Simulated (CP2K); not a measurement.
**C6H2I2OS (SMILES O=C1C(I)=CC(=S)C=C1I) at PM6**

Aim: the vertical singlet–triplet gap of C6H2I2OS at PM6, from 2 runs. 

Program for the calculation: CP2K 2026.2.

4 further runs of the same task are left out: 1 that didn't finish, 3 set aside as unsound or not needed.

**1. Starting point**

C6H2I2OS: 12 atoms, total charge 0, spin state singlet. As SMILES, `O=C1C(I)=CC(=S)C=C1I`. The coordinates come from a GFN2-xTB relaxation.

Bond lengths: O1–C2 1.210 Å, C2–C3 1.471 Å, C3–I4 2.091 Å, C3–C5 1.346 Å, C5–C6 1.432 Å, C6–S7 1.658 Å, C6–C8 1.432 Å, C2–C9 1.471 Å, C8–C9 1.346 Å, C9–I10 2.091 Å, C5–H11 1.080 Å, C8–H12 1.080 Å. Some angles: O1–C2–C3 123.0°, O1–C2–C9 123.0°, C3–C2–C9 114.1°, C2–C3–I4 114.1°, C2–C3–C5 122.9°, I4–C3–C5 123.0°, C3–C5–C6 120.7°, C5–C6–S7 120.6°, C5–C6–C8 118.7°, S7–C6–C8 120.6°.

**2. The energy at PM6**

File molecule.pdb:

```
HETATM    1 O    MOL A   1       0.000   2.614   0.000  1.00  0.00           O
HETATM    2 C    MOL A   1       0.000   1.404   0.000  1.00  0.00           C
HETATM    3 C    MOL A   1       1.234   0.604   0.000  1.00  0.00           C
HETATM    4 I    MOL A   1       2.990   1.740   0.000  1.00  0.00           I
HETATM    5 C    MOL A   1       1.232  -0.742   0.000  1.00  0.00           C
HETATM    6 C    MOL A   1       0.000  -1.472   0.000  1.00  0.00           C
HETATM    7 S    MOL A   1       0.000  -3.130   0.000  1.00  0.00           S
HETATM    8 C    MOL A   1      -1.232  -0.742   0.000  1.00  0.00           C
HETATM    9 C    MOL A   1      -1.234   0.604   0.000  1.00  0.00           C
HETATM   10 I    MOL A   1      -2.990   1.740   0.000  1.00  0.00           I
HETATM   11 H    MOL A   1       2.151  -1.310   0.000  1.00  0.00           H
HETATM   12 H    MOL A   1      -2.151  -1.310   0.000  1.00  0.00           H
END
```

File mol.inp:

```
&FORCE_EVAL
    METHOD QS
    &DFT
        &QS
            METHOD PM6
            EPS_DEFAULT 1.0E-10
            &SE
                &COULOMB
                    CUTOFF [angstrom] 50
                    RC_RANGE [angstrom] 0
                &END COULOMB
                &EXCHANGE
                    CUTOFF [angstrom] 50
                    RC_RANGE [angstrom] 0
                &END EXCHANGE
            &END SE
        &END QS
        &POISSON
            PERIODIC NONE
            POISSON_SOLVER ANALYTIC
        &END POISSON
        &SCF
            SCF_GUESS ATOMIC
            EPS_SCF 1.0E-06
            MAX_SCF 50
            &OT
                MINIMIZER DIIS
                PRECONDITIONER FULL_SINGLE_INVERSE
            &END OT
            &OUTER_SCF
                EPS_SCF 1.0E-06
                MAX_SCF 10
            &END OUTER_SCF
        &END SCF
        &PRINT
            &MOMENTS
                PERIODIC F
                REFERENCE COM
                MAX_MOMENT 1
            &END MOMENTS
            &MO_CUBES
                NLUMO 5
                NHOMO -1
                WRITE_CUBE F
            &END MO_CUBES
            &HIRSHFELD OFF
            &END HIRSHFELD
        &END PRINT
    &END DFT
    &SUBSYS
        ! box in angstrom
        &CELL
            ABC 18 17.7 12
            PERIODIC NONE
        &END CELL
        &TOPOLOGY
            COORD_FILE_NAME molecule.pdb
            COORD_FILE_FORMAT PDB
            CONN_FILE_FORMAT OFF
            &CENTER_COORDINATES
            &END CENTER_COORDINATES
        &END TOPOLOGY
    &END SUBSYS
&END FORCE_EVAL

&GLOBAL
    PROJECT mol
    RUN_TYPE ENERGY
    PRINT_LEVEL MEDIUM
&END GLOBAL
```

On the command line:

```
$ OMP_NUM_THREADS=1 cp2k.psmp mol.inp > mol.out
```

The program printed:

```text
CP2K| version string:                                       CP2K version 2026.2
[...]
 GLOBAL| Method name                                                        CP2K
[...]
 GLOBAL| Run type                                                         ENERGY
[...]
                             - Atoms:                                         12
[...]
                             - Spherical basis functions:                     57
[...]
 Number of electrons:                                                         52
[...]
     1 OT DIIS     0.80E-01    0.0     0.17560609       -54.7308230261 -5.47E+01
[...]
    18 OT DIIS     0.80E-01    0.0     0.00000094       -63.2986882824 -5.40E-10
  *** SCF run converged in    18 steps ***
  Core-core repulsion energy [eV]:                           5454.24390747115012
  Core Hamiltonian energy [eV]:                             -2769.22469936052630
  Two-electron integral energy [eV]:                        -8814.92822516095475
  Electronic energy [eV]:                                   -7176.68881194100231
  Total energy [eV]:                                        -1722.44490446985310
  Atomic reference energy [eV]:                              1725.48790567171659
  Heat of formation [kcal/mol]:                                70.17328032791528
[...]
 SE_DIPOLE| Moment [Debye]          0.00000918       2.59090097       0.00001921
 SE_DIPOLE| Derivative [a.u.]       0.00000000       0.00000000       0.00000000
 *** WARNING in qs_scf_post_se.F:140 :: Printing of MO cube files not ***
 *** implemented for Semi-Empirical method.                           ***
 ENERGY| Total FORCE_EVAL ( QS ) energy [hartree]            -63.298688282435450
[...]
```

Run time: 0.82 s. Hardware: 1 thread of Arm Neoverse V1, shared host.

**3. The triplet at the same level**

molecule.pdb is that of step 2.

File qs.inp:

```
&GLOBAL
  PROJECT_NAME qs
  RUN_TYPE ENERGY
  PRINT_LEVEL MEDIUM
&END GLOBAL

&FORCE_EVAL
  METHOD QS
  &DFT
    MULTIPLICITY 3
    UKS T
    &QS
      METHOD PM6
      EPS_DEFAULT 1.0E-10
      &SE
        &COULOMB
          CUTOFF [angstrom] 50
          RC_RANGE [angstrom] 0
        &END COULOMB
        &EXCHANGE
          CUTOFF [angstrom] 50
          RC_RANGE [angstrom] 0
        &END EXCHANGE
      &END SE
    &END QS
    &POISSON
      PERIODIC NONE
      POISSON_SOLVER ANALYTIC
    &END POISSON
    &SCF
      SCF_GUESS ATOMIC
      EPS_SCF 1.0E-06
      MAX_SCF 80
      &DIAGONALIZATION
        ALGORITHM STANDARD
      &END DIAGONALIZATION
      &MIXING
        METHOD DIRECT_P_MIXING
        ALPHA 0.4
      &END MIXING
    &END SCF
    &PRINT
      &MOMENTS
        PERIODIC F
        REFERENCE COM
        MAX_MOMENT 1
      &END MOMENTS
      &MO ON
        ENERGIES T
        OCCUPATION_NUMBERS T
        NDIGITS 6
        &EACH
          QS_SCF 0
        &END EACH
        ADD_LAST NUMERIC
      &END MO
      &HIRSHFELD OFF
      &END HIRSHFELD
    &END PRINT
  &END DFT
  &SUBSYS
    &CELL
      ABC 18 17.7 12
      PERIODIC NONE
    &END CELL
    &TOPOLOGY
      COORD_FILE_NAME molecule.pdb
      COORD_FILE_FORMAT PDB
      CONN_FILE_FORMAT OFF
      &CENTER_COORDINATES
      &END CENTER_COORDINATES
    &END TOPOLOGY
  &END SUBSYS
&END FORCE_EVAL
```

On the command line:

```
$ OMP_NUM_THREADS=1 cp2k.psmp -i qs.inp -o qs.out
```

The program printed:

```text
CP2K| version string:                                       CP2K version 2026.2
[...]
 GLOBAL| Method name                                                        CP2K
[...]
 GLOBAL| Run type                                                         ENERGY
[...]
                             - Atoms:                                         12
[...]
                             - Spherical basis functions:                     57
[...]
 Number of electrons:                                                         27
[...]
     1 P_Mix/Diag. 0.40E+00    0.0     0.67654199       -53.2729320988 -5.33E+01
[...]
    40 DIIS/Diag.  0.15E-06    0.0     0.00000069       -63.2901327262 -1.31E-12
  *** SCF run converged in    40 steps ***
  Core-core repulsion energy [eV]:                           5454.24390747115012
  Core Hamiltonian energy [eV]:                             -2767.85346866346572
  Two-electron integral energy [eV]:                        -8817.20506950791423
  Electronic energy [eV]:                                   -7176.45600341742193
  Total energy [eV]:                                        -1722.21209594627294
  Atomic reference energy [eV]:                              1725.48790567171659
  Heat of formation [kcal/mol]:                                75.54197284696968
[...]
 SE_DIPOLE| Moment [Debye]          0.00000000       4.78105322       0.00000000
 SE_DIPOLE| Derivative [a.u.]       0.00000000       0.00000000       0.00000000
 ENERGY| Total FORCE_EVAL ( QS ) energy [hartree]            -63.290132726245901
[...]
```

Run time: 0.38 s. Hardware: 1 thread of Arm Neoverse V1, shared host.

**4. What came out**

Level: PM6.

| quantity | value |
| --- | --- |
| singlet: total energy | -63.29869 Eh |
| singlet: dipole moment | 2.59 D |
| singlet: heat of formation | 70.2 kcal/mol |
| triplet: total energy | -63.29013 Eh |
| triplet: dipole moment | 4.78 D |
| triplet: HOMO energy (highest over α and β) | -9.36 eV |
| triplet: heat of formation | 75.5 kcal/mol |
| vertical energy of the triplet above the singlet | 0.233 eV |

At this shape the triplet lies 0.23 eV (22.5 kJ/mol) above the singlet.
